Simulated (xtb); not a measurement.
# A workflow on C2H7AlO (SMILES CC[O][AlH2])

We compute a geometry optimisation (GFN2-xTB), then vibrational wavenumbers, then vibrational wavenumbers of C2H7AlO. 

The results are computed with xtb 6.7.1.

**1. The structure to begin with**

C2H7AlO has 11 atoms, charge 0, and is taken as a singlet. As SMILES, `CC[O][AlH2]`. The shape is that of a PBE0-D4/def2-TZVP optimisation. This is one conformer, not always the lowest. The run starts from this shape.

Bond lengths: C1–C2 1.512 Å, C2–O3 1.403 Å, O3–Al4 1.687 Å, C1–H5 1.092 Å, C1–H6 1.093 Å, C1–H7 1.093 Å, C2–H8 1.097 Å, C2–H9 1.100 Å, Al4–H10 1.585 Å, Al4–H11 1.577 Å. Some angles: C1–C2–O3 111.0°, C2–O3–Al4 133.7°, C1–C2–H8 109.6°, C1–C2–H9 109.8°, O3–C2–H8 108.4°, O3–C2–H9 111.0°, C2–C1–H5 110.4°, C2–C1–H6 110.6°, C2–C1–H7 110.8°, O3–Al4–H10 118.7°.

**2. A structure relaxation at GFN2-xTB (run 1)**

Contents of .CHRG:

```
0
```

Contents of .UHF:

```
0
```

Contents of geom.xyz:

```xyz
11

C     -1.291600     0.970400     0.183500
C     -0.116600     0.213400     0.760500
O      0.178600    -0.919600    -0.011800
Al     1.507600    -1.383600    -0.941100
H     -2.164800     0.318900     0.109300
H     -1.547500     1.823500     0.817200
H     -1.059100     1.345000    -0.816700
H     -0.354200    -0.115100     1.779600
H      0.755700     0.879000     0.833700
H      2.756800    -0.410700    -1.023400
H      1.400400    -2.777900    -1.670200
```

Run with:

```
$ xtb geom.xyz -o vtight | tee geom.out
```

Standard output:

```text
* xtb version 6.7.1
   ID    Z sym.   atoms
    1    6 C      1, 2
    2    8 O      3
    3   13 Al     4
    4    1 H      5-11

           -------------------------------------------------
          |                Calculation Setup                |
           -------------------------------------------------

          program call               : xtb geom.xyz -o vtight
          coordinate file            : geom.xyz
          omp threads                :                     1

           -------------------------------------------------
          |                 G F N 2 - x T B                 |
           -------------------------------------------------

      * Hamiltonian:
        H0-scaling (s, p, d)           1.850000    2.230000    2.230000
        zeta-weighting                 0.500000
      * Dispersion:
        s8                             2.700000
        a1                             0.520000
        a2                             5.000000
        s9                             5.000000
      * Repulsion:
        kExp                           1.500000    1.000000
        rExp                           1.000000
      * Coulomb:
        alpha                          2.000000
        third order                    shell-resolved
        anisotropic                    true
        a3                             3.000000
        a5                             4.000000
        cn-shift                       1.200000
        cn-exp                         4.000000
        max-rad                        5.000000

          ...................................................
          :                      SETUP                      :
          :.................................................:
          :  # basis functions                  29          :
          :  # atomic orbitals                  28          :
          :  # shells                           16          :
          :  # electrons                        24          :
          :  max. iterations                   250          :
          :  Hamiltonian                  GFN2-xTB          :
          :  restarted?                      false          :
          :  GBSA solvation                  false          :
          :  PC potential                    false          :
          :  electronic temp.          300.0000000     K    :
          :  accuracy                    1.0000000          :
          :  -> integral cutoff          0.2500000E+02      :
          :  -> integral neglect         0.1000000E-07      :
          :  -> SCF convergence          0.1000000E-05 Eh   :
          :  -> wf. convergence          0.1000000E-03 e    :
          :  Broyden damping             0.4000000          :
          :  net charge                          0          :
          :  unpaired electrons                  0          :
          ...................................................

 iter      E             dE          RMSdq      gap      omega  full diag
   1    -13.0734614 -0.130735E+02  0.144E+01    4.89       0.0  T
   2    -13.1578144 -0.843530E-01  0.906E+00    5.08       1.0  T
   3    -13.1541150  0.369942E-02  0.194E+00    4.37       1.0  T
[... 8 lines of this table left out ...]
  12    -13.1684298 -0.174056E-09  0.826E-05    4.84     365.0  T

   *** convergence criteria satisfied after 12 iterations ***

         #    Occupation            Energy/Eh            Energy/eV
      -------------------------------------------------------------
         1        2.0000           -0.6864358             -18.6789
       ...           ...                  ...                  ...
         6        2.0000           -0.5151426             -14.0177
         7        2.0000           -0.4879859             -13.2788
         8        2.0000           -0.4712532             -12.8235
[... 8 lines of this table left out ...]
        17                         -0.0965634              -2.6276
       ...                                ...                  ...
        28                          0.8702514              23.6807
      -------------------------------------------------------------
                  HL-Gap            0.1778817 Eh            4.8404 eV
             Fermi-level           -0.3155625 Eh           -8.5869 eV

 SCC (total)                   0 d,  0 h,  0 min,  0.004 sec
 SCC setup                      ...        0 min,  0.000 sec (  1.354%)
 Dispersion                     ...        0 min,  0.000 sec (  0.857%)
 classical contributions        ...        0 min,  0.000 sec (  0.306%)
 integral evaluation            ...        0 min,  0.001 sec ( 15.059%)
 iterations                     ...        0 min,  0.002 sec ( 51.469%)
 molecular gradient             ...        0 min,  0.001 sec ( 29.642%)
 printout                       ...        0 min,  0.000 sec (  1.146%)

[... 3 lines left out ...]
         :: total energy             -13.041637317305 Eh    ::
[... 39 lines left out ...]
          :   energy convergence         0.1000000E-06 Eh   :
          :   grad. convergence          0.2000000E-03 Eh/α :
[... 26 lines left out ...]
 * total energy  :   -13.0416373 Eh     change       -0.6460610E-11 Eh
[... 16 lines left out ...]
 * total energy  :   -13.0446828 Eh     change       -0.3045516E-02 Eh
[... 16 lines left out ...]
 * total energy  :   -13.0476698 Eh     change       -0.2987001E-02 Eh
[... 16 lines left out ...]
 * total energy  :   -13.0502014 Eh     change       -0.2531546E-02 Eh
[... 16 lines left out ...]
 * total energy  :   -13.0529668 Eh     change       -0.2765439E-02 Eh
[... 16 lines left out ...]
 * total energy  :   -13.0549324 Eh     change       -0.1965540E-02 Eh
[... 16 lines left out ...]
 * total energy  :   -13.0559596 Eh     change       -0.1027257E-02 Eh
[... 16 lines left out ...]
 * total energy  :   -13.0565122 Eh     change       -0.5526233E-03 Eh
[... 16 lines left out ...]
 * total energy  :   -13.0567963 Eh     change       -0.2840837E-03 Eh
[... 18 lines left out ...]
 * total energy  :   -13.0569244 Eh     change       -0.1280824E-03 Eh
[... 18 lines left out ...]
 * total energy  :   -13.0569900 Eh     change       -0.6562120E-04 Eh
[... 18 lines left out ...]
 * total energy  :   -13.0570730 Eh     change       -0.8293343E-04 Eh
[... 18 lines left out ...]
 * total energy  :   -13.0571319 Eh     change       -0.5893623E-04 Eh
[... 18 lines left out ...]
 * total energy  :   -13.0571661 Eh     change       -0.3416439E-04 Eh
[... 18 lines left out ...]
 * total energy  :   -13.0571900 Eh     change       -0.2390357E-04 Eh
[... 17 lines left out ...]
 * total energy  :   -13.0572062 Eh     change       -0.1627704E-04 Eh
[... 18 lines left out ...]
 * total energy  :   -13.0572270 Eh     change       -0.2073187E-04 Eh
[... 17 lines left out ...]
 * total energy  :   -13.0572339 Eh     change       -0.6944974E-05 Eh
[... 16 lines left out ...]
 * total energy  :   -13.0572363 Eh     change       -0.2379080E-05 Eh
[... 15 lines left out ...]
 * total energy  :   -13.0572366 Eh     change       -0.3263974E-06 Eh
[... 26 lines left out ...]
 * total energy  :   -13.0572369 Eh     change       -0.2808989E-06 Eh
[... 16 lines left out ...]
 * total energy  :   -13.0572370 Eh     change       -0.1156261E-06 Eh
[... 16 lines left out ...]
 * total energy  :   -13.0572371 Eh     change       -0.5595353E-07 Eh
[... 4 lines left out ...]
   *** GEOMETRY OPTIMIZATION CONVERGED AFTER 23 ITERATIONS ***
[... 2 lines left out ...]
 total energy gain   :        -0.0155998 Eh       -9.7890 kcal/mol
[... 15 lines left out ...]
 final structure:
[... 35 lines left out ...]
          |                Final Singlepoint                |
[... 18 lines left out ...]
          :  -> SCF convergence          0.1000000E-05 Eh   :
          :  -> wf. convergence          0.1000000E-03 e    :
[... 10 lines left out ...]
   *** convergence criteria satisfied after 3 iterations ***
[... 16 lines left out ...]
 SCC (total)                   0 d,  0 h,  0 min,  0.003 sec
 SCC setup                      ...        0 min,  0.000 sec (  1.505%)
 Dispersion                     ...        0 min,  0.000 sec (  0.715%)
 classical contributions        ...        0 min,  0.000 sec (  0.335%)
 integral evaluation            ...        0 min,  0.001 sec ( 22.560%)
 iterations                     ...        0 min,  0.001 sec ( 24.741%)
 molecular gradient             ...        0 min,  0.001 sec ( 47.853%)
 printout                       ...        0 min,  0.000 sec (  2.024%)

         :::::::::::::::::::::::::::::::::::::::::::::::::::::
         ::                     SUMMARY                     ::
         :::::::::::::::::::::::::::::::::::::::::::::::::::::
         :: total energy             -13.057237075838 Eh    ::
         :: gradient norm              0.000169534830 Eh/a0 ::
         :: HOMO-LUMO gap              5.001242346219 eV    ::
         ::.................................................::
         :: SCC energy               -13.195081722096 Eh    ::
         :: -> isotropic ES            0.044661804023 Eh    ::
         :: -> anisotropic ES          0.008223187222 Eh    ::
         :: -> anisotropic XC         -0.004499918161 Eh    ::
         :: -> dispersion             -0.004720164709 Eh    ::
         :: repulsion energy           0.137844646258 Eh    ::
         :: add. restraining           0.000000000000 Eh    ::
         :: total charge               0.000000000000 e     ::
         :::::::::::::::::::::::::::::::::::::::::::::::::::::

           -------------------------------------------------
          |                Property Printout                |
           -------------------------------------------------

    * Orbital Energies and Occupations

         #    Occupation            Energy/Eh            Energy/eV
      -------------------------------------------------------------
         1        2.0000           -0.6879753             -18.7208
         2        2.0000           -0.6330278             -17.2256
         3        2.0000           -0.5952260             -16.1969
[... 19 lines of this table left out ...]
        23                          0.1932130               5.2576
       ...                                ...                  ...
        28                          1.0050420              27.3486
      -------------------------------------------------------------
                  HL-Gap            0.1837923 Eh            5.0012 eV
             Fermi-level           -0.3071340 Eh           -8.3575 eV

     #   Z          covCN         q      C6AA      α(0)
     1   6 C        3.750    -0.116    22.783     6.807
     2   6 C        3.684     0.088    19.311     6.292
     3   8 O        1.586    -0.323    19.447     5.951
[... 7 lines of this table left out ...]
    11   1 H        0.884    -0.134     6.921     4.118

 Mol. C6AA /au·bohr⁶  :       1279.701495
 Mol. C8AA /au·bohr⁸  :      42426.408926
 Mol. α(0) /au        :         59.319911

Wiberg/Mayer (AO) data.
largest (>0.10) Wiberg bond orders for each atom

 ---------------------------------------------------------------------------
     #   Z sym  total        # sym  WBO       # sym  WBO       # sym  WBO
 ---------------------------------------------------------------------------
     1   6 C    3.994 --     2 C    1.013     7 H    0.985     6 H    0.984
                             5 H    0.984
     2   6 C    3.946 --     1 C    1.013     9 H    0.971     8 H    0.971
                             3 O    0.955
     3   8 O    2.448 --     4 Al   1.421     2 C    0.955
     4  13 Al   3.290 --     3 O    1.421    10 H    0.901    11 H    0.900
     5   1 H    0.997 --     1 C    0.984
[... 5 lines of this table left out ...]
    11   1 H    0.982 --     4 Al   0.900
 ---------------------------------------------------------------------------

Topologies differ in total number of bonds
Writing topology from bond orders to xtbtopo.mol

molecular dipole:
                 x           y           z       tot (Debye)
 q only:       -0.456       0.398       0.312
   full:       -0.426       0.387       0.328       1.683
molecular quadrupole (traceless):
                xx          xy          yy          xz          yz          zz
 q only:       -0.813      -0.349      -0.451       0.744      -0.657       1.263
  q+dip:       -0.937       0.935      -0.024       0.513      -0.597       0.961
   full:       -2.425      -1.575      -0.807       2.092      -2.733       3.232

           -------------------------------------------------
          |                Geometry Summary                 |
           -------------------------------------------------

      molecular mass/u    :       74.0580005
   center of mass at/Å    :        0.4823376      -0.3748325      -0.1824933
  moments of inertia/u·Å² :        0.2500126E+02   0.1881102E+03   0.2013030E+03
rotational constants/cm⁻¹ :        0.6742714E+00   0.8961571E-01   0.8374256E-01

 * 10 selected distances

     #   Z          #   Z                                           value/Å
     1   6 C        2   6 C                                       1.5226740
     2   6 C        3   8 O                                       1.4022500
     3   8 O        4  13 Al                                      1.6404973 (max)
     1   6 C        5   1 H                                       1.0876526
     1   6 C        6   1 H                                       1.0868191 (min)
     1   6 C        7   1 H                                       1.0879693
     2   6 C        8   1 H                                       1.0962172
     2   6 C        9   1 H                                       1.0958584
     4  13 Al      10   1 H                                       1.5331339
     4  13 Al      11   1 H                                       1.5332964

 * 5 distinct bonds (by element types)

   Z      Z             #   av. dist./Å        max./Å        min./Å
   1 H    6 C           5     1.0909033     1.0962172     1.0868191
   6 C    6 C           1     1.5226740     1.5226740     1.5226740
   6 C    8 O           1     1.4022500     1.4022500     1.4022500
   1 H   13 Al          2     1.5332152     1.5332964     1.5331339
   8 O   13 Al          1     1.6404973     1.6404973     1.6404973

optimized geometry written to: xtbopt.xyz

           -------------------------------------------------
          | TOTAL ENERGY              -13.057237075838 Eh   |
          | GRADIENT NORM               0.000169534830 Eh/α |
          | HOMO-LUMO GAP               5.001242346219 eV   |
           -------------------------------------------------

------------------------------------------------------------------------
------------------------------------------------------------------------
 total:
 * wall-time:     0 d,  0 h,  0 min,  0.094 sec
 *  cpu-time:     0 d,  0 h,  0 min,  0.094 sec
 * ratio c/w:     0.999 speedup
 SCF:
 * wall-time:     0 d,  0 h,  0 min,  0.005 sec
 *  cpu-time:     0 d,  0 h,  0 min,  0.005 sec
 * ratio c/w:     1.000 speedup
 ANC optimizer:
 * wall-time:     0 d,  0 h,  0 min,  0.082 sec
 *  cpu-time:     0 d,  0 h,  0 min,  0.082 sec
 * ratio c/w:     0.998 speedup
```

Standard error:

```text
normal termination of xtb
```

It also wrote xtbopt.xyz:

```text
11
 energy: -13.057237075838 gnorm: 0.000169534830 xtb: 6.7.1
C           -1.31639710864594        0.88606982561378        0.14117014560720
C           -0.08799477674669        0.38032441849959        0.88533737344826
O            0.70573539061617       -0.42602807536357        0.05703020566035
Al           1.56032925959754       -1.35711969465941       -0.98889927066475
H           -1.91124065317281        0.04368684273562       -0.20457545955470
H           -1.92081881220821        1.50685139300827        0.79728003971218
H           -1.01015399254408        1.47188522050014       -0.72295511708680
H           -0.39537820842917       -0.20835577013226        1.75749737867076
H            0.51451230197758        1.22754879518798        1.23189387565537
H            2.97209519365250       -0.92459011655352       -1.40161508127243
H            0.95461140590316       -2.65697283883651       -1.53156409017561
```

Wall time 0.12 s (1 thread of Intel Xeon Platinum 8375C at 2.90GHz (Ice Lake), shared host).

Steps, from the record of the run:

```tsv
step	energy from the first frame kept (eV)
0	0.0000
1	-0.0829
2	-0.1642
3	-0.2330
4	-0.3083
5	-0.3618
6	-0.3897
7	-0.4048
8	-0.4125
9	-0.4160
10	-0.4178
11	-0.4200
12	-0.4216
13	-0.4226
14	-0.4232
15	-0.4237
16	-0.4242
17	-0.4244
18	-0.4245
19	-0.4245
20	-0.4245
21	-0.4245
22	-0.4245
```

After the run. Bond lengths: C1–C2 1.523 Å, C2–O3 1.402 Å, O3–Al4 1.640 Å, C1–H5 1.088 Å, C1–H6 1.087 Å, C1–H7 1.088 Å, C2–H8 1.096 Å, C2–H9 1.096 Å, Al4–H10 1.533 Å, Al4–H11 1.533 Å. Some angles: C1–C2–O3 111.0°, C2–O3–Al4 176.2°, C1–C2–H8 109.9°, C1–C2–H9 110.0°, O3–C2–H8 108.7°, O3–C2–H9 108.7°, C2–C1–H5 109.8°, C2–C1–H6 110.1°, C2–C1–H7 109.9°, O3–Al4–H10 119.4°.

(Continued in part 2 of 2.)
